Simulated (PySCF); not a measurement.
**CCSD(T)/def2-SVP (core potential) run of C2H3I (vinyl iodide)**

What is the vertical ionisation energy of C2H3I (vinyl iodide) at CCSD(T)/def2-SVP (core potential)? 

The calculation is run with PySCF 2.14.0.

3 further runs of the same task are left out: 3 set aside as unsound or not needed.

**1. The structure to begin with**

The species is C2H3I (6 atoms), meant as a singlet with charge 0. SMILES: `C=CI`. The coordinates come from a PBE0-D4/def2-TZVP relaxation.

Bond lengths: C1–C2 1.320 Å, C2–I3 2.078 Å, C1–H4 1.083 Å, C1–H5 1.086 Å, C2–H6 1.082 Å. Angles: C1–C2–I3 123.7°, C1–C2–H6 123.5°, I3–C2–H6 112.8°, C2–C1–H4 122.8°, C2–C1–H5 119.6°, H4–C1–H5 117.7°.

**2. A single-point energy at CCSD(T)/def2-SVP (core potential)**

The input, input.py:

```python
from pyscf import gto, scf, cc

mol = gto.M(
    atom='''
C     -1.177243     0.129805    -0.864436
C      0.704622     0.285991     0.764281
I      3.485694    -2.459932     1.150163
H     -1.414989    -1.457357    -2.134465
H     -2.561694     1.640604    -0.958734
H      0.963609     1.860870     2.043172
''',
    verbose=3,
    charge=0,
    unit='bohr',
    ecp={'I': 'def2-svp'},
    basis='def2-svp',
    max_memory=1860,
)

hf = scf.RHF(mol)
hf.conv_tol = 1e-10
hf.kernel()
if not hf.converged:
    hf = hf.newton().run(hf.mo_coeff, hf.mo_occ)

mycc = cc.CCSD(hf, frozen=6)
mycc.kernel()
e_t = mycc.ccsd_t()
e_tot = mycc.e_tot + e_t
print('E = %.10f Eh' % e_tot)
```

On the command line:

```sh
$ OMP_NUM_THREADS=1 python input.py
```

Log:

```text
converged SCF energy = -374.041358007355
E(CCSD) = -374.4589495237119  E_corr = -0.4175915163570155
CCSD(T) correction = -0.0142020567555489
E = -374.4731515805 Eh
```

Run time: 14 s. Hardware: 1 thread of Arm Neoverse V2, shared host; peak memory 0.26 GiB.

**3. The doublet cation, same level**

The input, run.py:

```python
from pyscf import gto, scf, cc

mol = gto.Mole()
mol.atom = '''
C       -0.622970       0.068690      -0.457440
C        0.372870       0.151340       0.404440
I        1.844550      -1.301740       0.608640
H       -0.748780      -0.771200      -1.129510
H       -1.355590       0.868170      -0.507340
H        0.509920       0.984730       1.081200
'''
mol.ecp = {'I': 'def2-svp'}
mol.max_memory = 1860
mol.basis = 'def2-svp'
mol.charge = 1
mol.verbose = 4
mol.spin = 1
mol.build()

hf = scf.UHF(mol)
hf.conv_tol = 1e-10
hf.kernel()
if not hf.converged:
    hf = hf.newton().run(hf.mo_coeff, hf.mo_occ)

mycc = cc.CCSD(hf, frozen=6)
mycc.kernel()
e_t = mycc.ccsd_t()
e_final = mycc.e_tot + e_t
print('Final energy', e_final)
```

On the command line:

```sh
$ OMP_NUM_THREADS=1 python run.py
```

Log:

```text
PySCF version 2.14.0

[... 158 lines left out ...]
converged SCF energy = -373.72865626736  <S^2> = 0.84621613  2S+1 = 2.0940068
[... 12 lines left out ...]
Init t2, MP2 energy = -0.359684701308764
[... 17 lines left out ...]
UCCSD converged
[... 2 lines left out ...]
Final energy -374.13835954813925
```

Run time: 80 s. Hardware: 1 thread of Arm Neoverse V2, shared host; peak memory 0.73 GiB.

**4. What came out**

At CCSD(T)/def2-SVP (core potential), 6 core orbitals frozen:

| quantity | value |
| --- | --- |
| singlet C2H3I: total energy | -374.47315 Eh |
| singlet C2H3I: dipole moment (Hartree–Fock density) | 1.47 D |
| singlet C2H3I: HOMO energy (Hartree–Fock orbitals) | -9.34 eV |
| singlet C2H3I: LUMO energy (Hartree–Fock orbitals) | 3.27 eV |
| singlet C2H3I: HOMO–LUMO gap (Hartree–Fock orbitals) | 12.61 eV |
| singlet C2H3I: correlation energy (6 core orbitals frozen) | -431.8 mEh |
| singlet C2H3I: (T) correction | -14.20 mEh |
| singlet C2H3I: T1 diagnostic | 0.009 |
| doublet cation: total energy | -374.13836 Eh |
| doublet cation: HOMO energy (Hartree–Fock orbitals) (highest over α and β) | -16.83 eV |
| doublet cation: LUMO energy (Hartree–Fock orbitals) (lowest over α and β) | -7.72 eV |
| doublet cation: correlation energy (6 core orbitals frozen) | -409.7 mEh |
| doublet cation: (T) correction | -14.44 mEh |
| doublet cation: ⟨S²⟩ of the reference determinant | 0.846 |
| doublet cation: T1 diagnostic | 0.020 |
| vertical ionisation energy (to the doublet cation) | 9.110 eV |

What this shows: Removing an electron at fixed nuclei costs 9.11 eV (210 kcal/mol). Mulliken charges (singlet C2H3I) of the mean-field density run from -0.27 on C2 to +0.10 on H6. The triples (singlet C2H3I) make up 3.3 % of the correlation energy. Mulliken charges (doublet cation) of the mean-field density run from -0.33 on C2 to +0.74 on I3. The triples (doublet cation) make up 3.5 % of the correlation energy.
